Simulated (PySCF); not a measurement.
# CH₆B₂O: spin-spin couplings at several levels of theory, part 2 of 3

PySCF 2.14.0. Atoms count from 0. The steps go on from the part before.

## (6) Indirect couplings: PBE0/pcJ-1

The job: settings as JSON, then the geometry in Å.

```
{"job": {"kind": "j", "xc": "PBE0", "basis": "pcJ-1"}, "charge": 0, "multiplicity": 1}
B      2.231594    -0.387610     0.237608
O      1.056999     0.134421    -0.108633
B     -0.130028     0.651699    -0.462469
C     -1.452259    -0.174274    -0.328057
H      2.614438    -0.251345     1.378302
H      2.874815    -0.982529    -0.598334
H     -0.120371     1.787523    -0.890443
H     -1.922209    -0.280524    -1.321134
H     -1.313819    -1.173830     0.108237
H     -2.180576     0.387229     0.281577
```

With the program's defaults for keys left out, this is: PBE0/pcJ-1 indirect spin-spin coupling, non-relativistic, gas phase.

Log:

```text
coarse grid: 8064 points
cycle   1  E = -166.4011836712  dE =  1.877e-01  |g| = 6.148e-01  |ddm| = 2.308e+00
cycle   2  E = -166.2780562869  dE =  1.231e-01  |g| = 1.026e+00  |ddm| = 9.093e-01
cycle   3  E = -166.4714959036  dE = -1.934e-01  |g| = 1.065e-01  |ddm| = 6.046e-01
cycle   4  E = -166.4736293863  dE = -2.133e-03  |g| = 3.619e-02  |ddm| = 8.031e-02
cycle   5  E = -166.4739335094  dE = -3.041e-04  |g| = 3.972e-03  |ddm| = 2.479e-02
cycle   6  E = -166.4739376243  dE = -4.115e-06  |g| = 1.313e-03  |ddm| = 4.097e-03
final grid: 77064 points
cycle   7  E = -166.5060635027  dE = -8.009e-05  |g| = 9.121e-03  |ddm| = 1.372e-02
cycle   8  E = -166.5060448645  dE =  1.864e-05  |g| = 1.378e-02  |ddm| = 1.134e-02
cycle   9  E = -166.5060787038  dE = -3.384e-05  |g| = 1.366e-03  |ddm| = 7.135e-03
cycle  10  E = -166.5060790964  dE = -3.926e-07  |g| = 2.987e-04  |ddm| = 1.134e-03
cycle  11  E = -166.5060791154  dE = -1.905e-08  |g| = 6.474e-05  |ddm| = 2.199e-04
cycle  12  E = -166.5060791167  dE = -1.234e-09  |g| = 9.357e-06  |ddm| = 6.775e-05
cycle  13  E = -166.5060791167  dE = -1.592e-11  |g| = 1.210e-06  |ddm| = 6.680e-06
converged SCF energy = -166.5060791167

Indirect spin-spin couplings (Hz)
  i      j    bonds     total        FC       PSO       DSO        SD
  0 B    1 O    1    -24.123   -30.073     6.560    -0.084    -0.526
  0 B    2 B    2      4.821     5.098     0.042    -0.381     0.063
  0 B    3 C    3      0.663     0.694     0.064    -0.103     0.008
  0 B    4 H    1    149.082   149.035    -1.070     0.624     0.493
  0 B    5 H    1    149.290   149.244    -1.072     0.624     0.493
  0 B    6 H    3      2.050     2.102     0.536    -0.611     0.023
  0 B    7 H    4     -0.415    -0.357     0.374    -0.426    -0.006
  0 B    9 H    4     -0.356    -0.301     0.388    -0.438    -0.004
  1 O    2 B    1    -23.522   -28.847     5.912    -0.112    -0.475
  1 O    3 C    2     -2.002    -2.615     0.603     0.010         -
  1 O    4 H    2     -4.942    -5.904     0.815     0.146         -
  1 O    5 H    2     -4.839    -5.798     0.812     0.147         -
  1 O    6 H    2     -7.601    -8.436     0.724     0.112         -
  1 O    7 H    3     -2.959    -3.085    -0.038     0.164         -
  1 O    8 H    3     -3.768    -3.939     0.190    -0.018         -
  1 O    9 H    3     -3.382    -3.521    -0.034     0.173         -
  2 B    3 C    1     57.791    59.046    -1.781     0.194     0.332
  2 B    4 H    3      1.785     1.845     0.493    -0.572     0.019
  2 B    5 H    3      1.745     1.805     0.490    -0.569     0.019
  2 B    6 H    1    143.100   142.980    -1.189     0.871     0.439
  2 B    7 H    2     -5.279    -5.301     0.033    -0.185     0.175
  2 B    8 H    2     -8.131    -7.858    -0.000    -0.314     0.041
  2 B    9 H    2     -5.320    -5.288    -0.001    -0.190     0.159
  3 C    4 H    4     -1.011    -0.971     0.153    -0.193         -
  3 C    5 H    4     -1.005    -0.965     0.153    -0.193         -
  3 C    6 H    2     15.469    15.679     0.010    -0.220         -
  3 C    7 H    1    114.243   111.964     1.787     0.492         -
  3 C    8 H    1    123.673   121.654     1.507     0.512         -
  3 C    9 H    1    115.120   112.866     1.765     0.490         -
  4 H    5 H    2     16.925    16.953     2.014    -2.042         -
  4 H    6 H    4     -2.579    -2.443     0.979    -1.114         -
  4 H    7 H    5      0.749     0.857     0.974    -1.082         -
  4 H    9 H    5      1.331     1.423     0.608    -0.699         -
  5 H    6 H    4     -2.589    -2.453     0.969    -1.105         -
  5 H    7 H    5      1.418     1.509     0.566    -0.657         -
  5 H    9 H    5      0.622     0.729     0.983    -1.091         -
  6 H    7 H    3      0.003     0.084     0.593    -0.673         -
  6 H    8 H    3      8.632     8.777     2.086    -2.231         -
  6 H    9 H    3      0.406     0.488     0.522    -0.604         -
  7 H    8 H    2    -14.322   -14.440     2.920    -2.802         -
  7 H    9 H    2    -20.857   -20.997     2.709    -2.569         -
  8 H    9 H    2    -13.686   -13.800     2.939    -2.824         -
```

Wall time 15 s (1 thread of Arm Neoverse V1, shared host); peak memory 0.7 GiB.

Key values: J(B0,H4) 149.2 Hz, J(B2,H6) 143.1 Hz, J(C3,H7) 117.7 Hz (means over like pairs).

## (7) J couplings: B97-2/pcJ-1

The job, as its differences from that of step 6:

```diff
@@ -1,2 +1,2 @@
-{"job": {"kind": "j", "xc": "PBE0", "basis": "pcJ-1"}, "charge": 0, "multiplicity": 1}
+{"job": {"kind": "j", "xc": "B97-2", "basis": "pcJ-1"}, "charge": 0, "multiplicity": 1}
 B      2.231594    -0.387610     0.237608
```

Method: B97-2/pcJ-1 indirect spin-spin coupling, non-relativistic, gas phase.

Log:

```text
coarse grid: 8064 points
cycle   1  E = -166.5511255178  dE =  1.775e-01  |g| = 6.447e-01  |ddm| = 2.319e+00
cycle   2  E = -166.3956483857  dE =  1.555e-01  |g| = 1.114e+00  |ddm| = 9.788e-01
cycle   3  E = -166.6278869740  dE = -2.322e-01  |g| = 1.161e-01  |ddm| = 6.655e-01
cycle   4  E = -166.6304833886  dE = -2.596e-03  |g| = 3.969e-02  |ddm| = 9.100e-02
cycle   5  E = -166.6308511562  dE = -3.678e-04  |g| = 4.517e-03  |ddm| = 2.779e-02
cycle   6  E = -166.6308562782  dE = -5.122e-06  |g| = 1.671e-03  |ddm| = 4.779e-03
final grid: 77064 points
cycle   7  E = -166.6601027399  dE = -1.039e-04  |g| = 7.197e-03  |ddm| = 1.539e-02
cycle   8  E = -166.6600897567  dE =  1.298e-05  |g| = 1.118e-02  |ddm| = 8.293e-03
cycle   9  E = -166.6601106748  dE = -2.092e-05  |g| = 9.619e-04  |ddm| = 5.713e-03
cycle  10  E = -166.6601108601  dE = -1.853e-07  |g| = 3.109e-04  |ddm| = 1.004e-03
cycle  11  E = -166.6601108853  dE = -2.520e-08  |g| = 6.071e-05  |ddm| = 2.728e-04
cycle  12  E = -166.6601108862  dE = -9.740e-10  |g| = 1.149e-05  |ddm| = 5.417e-05
converged SCF energy = -166.6601108862

Indirect spin-spin couplings (Hz)
  i      j    bonds     total        FC       PSO       DSO        SD
  0 B    1 O    1    -27.803   -33.508     6.282    -0.084    -0.493
  0 B    2 B    2      4.451     4.703     0.064    -0.381     0.066
  0 B    3 C    3      1.113     1.145     0.066    -0.103     0.005
  0 B    4 H    1    152.464   152.400    -1.047     0.621     0.490
  0 B    5 H    1    152.667   152.605    -1.049     0.621     0.490
  0 B    6 H    3      3.193     3.243     0.540    -0.612     0.022
  0 B    7 H    4     -0.369    -0.312     0.376    -0.426    -0.006
  0 B    9 H    4     -0.305    -0.252     0.389    -0.438    -0.005
  1 O    2 B    1    -26.623   -31.759     5.689    -0.112    -0.440
  1 O    3 C    2     -1.906    -2.486     0.570     0.010         -
  1 O    4 H    2     -4.891    -5.825     0.788     0.146         -
  1 O    5 H    2     -4.787    -5.718     0.785     0.147         -
  1 O    6 H    2     -7.336    -8.151     0.703     0.112         -
  1 O    7 H    3     -2.659    -2.781    -0.042     0.164         -
  1 O    8 H    3     -3.587    -3.751     0.182    -0.018         -
  1 O    9 H    3     -3.077    -3.212    -0.038     0.173         -
  2 B    3 C    1     60.477    61.680    -1.708     0.193     0.311
  2 B    4 H    3      2.679     2.738     0.496    -0.573     0.018
  2 B    5 H    3      2.645     2.703     0.493    -0.569     0.018
  2 B    6 H    1    145.301   145.165    -1.175     0.868     0.443
  2 B    7 H    2     -3.323    -3.325     0.038    -0.186     0.151
  2 B    8 H    2     -6.601    -6.333     0.013    -0.314     0.034
  2 B    9 H    2     -3.420    -3.372     0.005    -0.191     0.137
  3 C    4 H    4     -0.875    -0.835     0.154    -0.193         -
  3 C    5 H    4     -0.868    -0.830     0.154    -0.193         -
  3 C    6 H    2     15.460    15.664     0.016    -0.220         -
  3 C    7 H    1    109.054   106.814     1.750     0.490         -
  3 C    8 H    1    118.425   116.439     1.476     0.510         -
  3 C    9 H    1    109.882   107.665     1.729     0.488         -
  4 H    5 H    2     17.168    17.198     2.014    -2.044         -
  4 H    6 H    4     -1.987    -1.852     0.980    -1.115         -
  4 H    7 H    5      0.704     0.811     0.975    -1.082         -
  4 H    9 H    5      1.247     1.339     0.608    -0.700         -
  5 H    6 H    4     -1.996    -1.861     0.970    -1.105         -
  5 H    7 H    5      1.331     1.421     0.567    -0.657         -
  5 H    9 H    5      0.583     0.689     0.985    -1.091         -
  6 H    7 H    3      0.300     0.380     0.594    -0.674         -
  6 H    8 H    3      8.219     8.361     2.090    -2.232         -
  6 H    9 H    3      0.675     0.757     0.523    -0.605         -
  7 H    8 H    2    -12.030   -12.151     2.928    -2.807         -
  7 H    9 H    2    -17.822   -17.965     2.716    -2.573         -
  8 H    9 H    2    -11.455   -11.573     2.947    -2.829         -
```

Wall time 14 s (1 thread of Arm Neoverse V1, shared host); peak memory 0.7 GiB.

In short: J(B0,H4) 152.6 Hz, J(B2,H6) 145.3 Hz, J(C3,H7) 112.5 Hz (means over like pairs).

## (8) J couplings: CAM-B3LYP/pcJ-1

The job, as its differences from that of step 7:

```diff
@@ -1,2 +1,2 @@
-{"job": {"kind": "j", "xc": "B97-2", "basis": "pcJ-1"}, "charge": 0, "multiplicity": 1}
+{"job": {"kind": "j", "xc": "CAM-B3LYP", "basis": "pcJ-1"}, "charge": 0, "multiplicity": 1}
 B      2.231594    -0.387610     0.237608
```

With the program's defaults for keys left out, this is: CAM-B3LYP/pcJ-1 indirect spin-spin coupling, non-relativistic, gas phase.

Log:

```text
coarse grid: 8064 points
cycle   1  E = -166.5199567987  dE =  2.587e-01  |g| = 6.423e-01  |ddm| = 2.265e+00
cycle   2  E = -166.4616972564  dE =  5.826e-02  |g| = 8.986e-01  |ddm| = 7.493e-01
cycle   3  E = -166.5962570277  dE = -1.346e-01  |g| = 6.360e-02  |ddm| = 4.662e-01
cycle   4  E = -166.5969541609  dE = -6.971e-04  |g| = 3.339e-02  |ddm| = 5.348e-02
cycle   5  E = -166.5972103051  dE = -2.561e-04  |g| = 2.501e-03  |ddm| = 2.178e-02
cycle   6  E = -166.5972122842  dE = -1.979e-06  |g| = 7.654e-04  |ddm| = 4.218e-03
final grid: 77064 points
cycle   7  E = -166.6358588366  dE = -8.710e-05  |g| = 3.291e-03  |ddm| = 9.588e-03
cycle   8  E = -166.6358593592  dE = -5.226e-07  |g| = 2.373e-03  |ddm| = 3.061e-03
cycle   9  E = -166.6358606488  dE = -1.290e-06  |g| = 3.479e-04  |ddm| = 1.566e-03
cycle  10  E = -166.6358606758  dE = -2.700e-08  |g| = 9.841e-05  |ddm| = 2.222e-04
cycle  11  E = -166.6358606773  dE = -1.450e-09  |g| = 2.023e-05  |ddm| = 5.713e-05
cycle  12  E = -166.6358606774  dE = -1.467e-10  |g| = 4.520e-06  |ddm| = 2.220e-05
converged SCF energy = -166.6358606774

Indirect spin-spin couplings (Hz)
  i      j    bonds     total        FC       PSO       DSO        SD
  0 B    1 O    1    -25.573   -31.820     6.770    -0.084    -0.440
  0 B    2 B    2      5.931     6.156     0.082    -0.381     0.074
  0 B    3 C    3      0.373     0.402     0.069    -0.103     0.005
  0 B    4 H    1    154.733   154.765    -1.064     0.611     0.422
  0 B    5 H    1    154.939   154.973    -1.066     0.610     0.422
  0 B    6 H    3      1.263     1.316     0.540    -0.612     0.020
  0 B    7 H    4     -0.390    -0.334     0.375    -0.426    -0.004
  0 B    9 H    4     -0.339    -0.286     0.388    -0.438    -0.003
  1 O    2 B    1    -24.755   -30.332     6.093    -0.111    -0.405
  1 O    3 C    2     -2.531    -3.159     0.618     0.010         -
  1 O    4 H    2     -6.424    -7.367     0.796     0.147         -
  1 O    5 H    2     -6.314    -7.255     0.793     0.148         -
  1 O    6 H    2     -9.201   -10.020     0.707     0.113         -
  1 O    7 H    3     -2.928    -3.052    -0.041     0.164         -
  1 O    8 H    3     -3.961    -4.132     0.189    -0.018         -
  1 O    9 H    3     -3.367    -3.503    -0.036     0.173         -
  2 B    3 C    1     59.389    60.610    -1.802     0.192     0.389
  2 B    4 H    3      1.081     1.139     0.498    -0.573     0.017
  2 B    5 H    3      1.040     1.098     0.495    -0.569     0.017
  2 B    6 H    1    148.146   148.111    -1.189     0.856     0.368
  2 B    7 H    2     -5.288    -5.302     0.040    -0.187     0.161
  2 B    8 H    2     -7.535    -7.263     0.005    -0.316     0.039
  2 B    9 H    2     -5.278    -5.239     0.005    -0.191     0.148
  3 C    4 H    4     -0.709    -0.669     0.153    -0.193         -
  3 C    5 H    4     -0.702    -0.663     0.154    -0.193         -
  3 C    6 H    2     17.359    17.566     0.015    -0.222         -
  3 C    7 H    1    119.329   117.013     1.830     0.485         -
  3 C    8 H    1    128.728   126.682     1.541     0.505         -
  3 C    9 H    1    120.191   117.901     1.808     0.483         -
  4 H    5 H    2     20.971    21.004     2.018    -2.052         -
  4 H    6 H    4     -1.749    -1.613     0.980    -1.116         -
  4 H    7 H    5      0.696     0.804     0.974    -1.082         -
  4 H    9 H    5      1.264     1.357     0.608    -0.700         -
  5 H    6 H    4     -1.757    -1.621     0.970    -1.106         -
  5 H    7 H    5      1.344     1.436     0.566    -0.657         -
  5 H    9 H    5      0.575     0.683     0.984    -1.091         -
  6 H    7 H    3      0.324     0.404     0.595    -0.675         -
  6 H    8 H    3      9.256     9.400     2.090    -2.234         -
  6 H    9 H    3      0.743     0.824     0.524    -0.605         -
  7 H    8 H    2    -14.034   -14.142     2.916    -2.808         -
  7 H    9 H    2    -21.106   -21.235     2.703    -2.575         -
  8 H    9 H    2    -13.349   -13.453     2.935    -2.831         -
```

Wall time 28 s (1 thread of Arm Neoverse V1, shared host); peak memory 0.73 GiB.

This run: J(B0,H4) 154.8 Hz, J(B2,H6) 148.1 Hz, J(C3,H7) 122.7 Hz (means over like pairs).

## (9) Spin-spin couplings: BHandHLYP/pcJ-1

The job, as its differences from that of step 8:

```diff
@@ -1,2 +1,2 @@
-{"job": {"kind": "j", "xc": "CAM-B3LYP", "basis": "pcJ-1"}, "charge": 0, "multiplicity": 1}
+{"job": {"kind": "j", "xc": "BHandHLYP", "basis": "pcJ-1"}, "charge": 0, "multiplicity": 1}
 B      2.231594    -0.387610     0.237608
```

With the program's defaults for keys left out, this is: BHandHLYP/pcJ-1 indirect spin-spin coupling, non-relativistic, gas phase.

Log:

```text
coarse grid: 8064 points
cycle   1  E = -166.5398116824  dE =  2.522e-01  |g| = 5.764e-01  |ddm| = 2.262e+00
cycle   2  E = -166.5188444638  dE =  2.097e-02  |g| = 7.055e-01  |ddm| = 6.580e-01
cycle   3  E = -166.6036715213  dE = -8.483e-02  |g| = 5.545e-02  |ddm| = 3.936e-01
cycle   4  E = -166.6041801095  dE = -5.086e-04  |g| = 2.786e-02  |ddm| = 4.636e-02
cycle   5  E = -166.6043654445  dE = -1.853e-04  |g| = 1.495e-03  |ddm| = 1.880e-02
cycle   6  E = -166.6043661617  dE = -7.173e-07  |g| = 5.260e-04  |ddm| = 2.316e-03
final grid: 77064 points
cycle   7  E = -166.6295355814  dE = -4.063e-05  |g| = 2.216e-03  |ddm| = 7.574e-03
cycle   8  E = -166.6295359654  dE = -3.840e-07  |g| = 1.706e-03  |ddm| = 2.410e-03
cycle   9  E = -166.6295366567  dE = -6.913e-07  |g| = 1.310e-04  |ddm| = 1.111e-03
cycle  10  E = -166.6295366604  dE = -3.735e-09  |g| = 5.298e-05  |ddm| = 1.083e-04
cycle  11  E = -166.6295366609  dE = -4.842e-10  |g| = 2.374e-05  |ddm| = 3.627e-05
converged SCF energy = -166.6295366609

Indirect spin-spin couplings (Hz)
  i      j    bonds     total        FC       PSO       DSO        SD
  0 B    1 O    1    -30.552   -36.444     6.353    -0.084    -0.377
  0 B    2 B    2      5.862     6.040     0.118    -0.382     0.086
  0 B    3 C    3      0.442     0.473     0.070    -0.104     0.003
  0 B    4 H    1    164.549   164.597    -1.025     0.600     0.377
  0 B    5 H    1    164.740   164.789    -1.027     0.600     0.377
  0 B    6 H    3      1.570     1.616     0.546    -0.613     0.021
  0 B    7 H    4     -0.438    -0.384     0.376    -0.427    -0.003
  0 B    9 H    4     -0.380    -0.329     0.389    -0.439    -0.002
  1 O    2 B    1    -29.510   -34.820     5.765    -0.112    -0.344
  1 O    3 C    2     -2.871    -3.467     0.586     0.010         -
  1 O    4 H    2     -6.532    -7.423     0.744     0.147         -
  1 O    5 H    2     -6.419    -7.307     0.741     0.148         -
  1 O    6 H    2     -9.034    -9.817     0.670     0.113         -
  1 O    7 H    3     -3.425    -3.541    -0.048     0.164         -
  1 O    8 H    3     -3.836    -3.996     0.178    -0.018         -
  1 O    9 H    3     -3.833    -3.963    -0.043     0.173         -
  2 B    3 C    1     67.508    68.601    -1.694     0.190     0.411
  2 B    4 H    3      1.335     1.388     0.503    -0.574     0.017
  2 B    5 H    3      1.289     1.343     0.500    -0.571     0.017
  2 B    6 H    1    157.083   157.073    -1.160     0.846     0.323
  2 B    7 H    2     -6.680    -6.711     0.059    -0.189     0.163
  2 B    8 H    2     -9.214    -8.970     0.030    -0.318     0.044
  2 B    9 H    2     -6.698    -6.679     0.025    -0.194     0.149
  3 C    4 H    4     -0.671    -0.632     0.155    -0.194         -
  3 C    5 H    4     -0.664    -0.625     0.155    -0.193         -
  3 C    6 H    2     18.201    18.399     0.024    -0.223         -
  3 C    7 H    1    130.032   127.780     1.773     0.479         -
  3 C    8 H    1    140.678   138.695     1.484     0.499         -
  3 C    9 H    1    130.932   128.703     1.751     0.477         -
  4 H    5 H    2     22.937    22.977     2.021    -2.062         -
  4 H    6 H    4     -1.660    -1.523     0.981    -1.118         -
  4 H    7 H    5      0.578     0.687     0.975    -1.084         -
  4 H    9 H    5      1.155     1.248     0.608    -0.701         -
  5 H    6 H    4     -1.669    -1.532     0.971    -1.108         -
  5 H    7 H    5      1.224     1.316     0.566    -0.659         -
  5 H    9 H    5      0.471     0.580     0.984    -1.093         -
  6 H    7 H    3      0.299     0.378     0.600    -0.680         -
  6 H    8 H    3      9.836     9.980     2.093    -2.237         -
  6 H    9 H    3      0.711     0.792     0.529    -0.610         -
  7 H    8 H    2    -16.997   -17.088     2.914    -2.823         -
  7 H    9 H    2    -24.683   -24.794     2.700    -2.589         -
  8 H    9 H    2    -16.273   -16.361     2.933    -2.845         -
```

Run time: 19 s. Hardware: 1 thread of Arm Neoverse V1, shared host; peak memory 0.7 GiB.

In short: J(B0,H4) 164.6 Hz, J(B2,H6) 157.1 Hz, J(C3,H7) 133.9 Hz (means over like pairs).

(Part 2 of 3 ends here.)
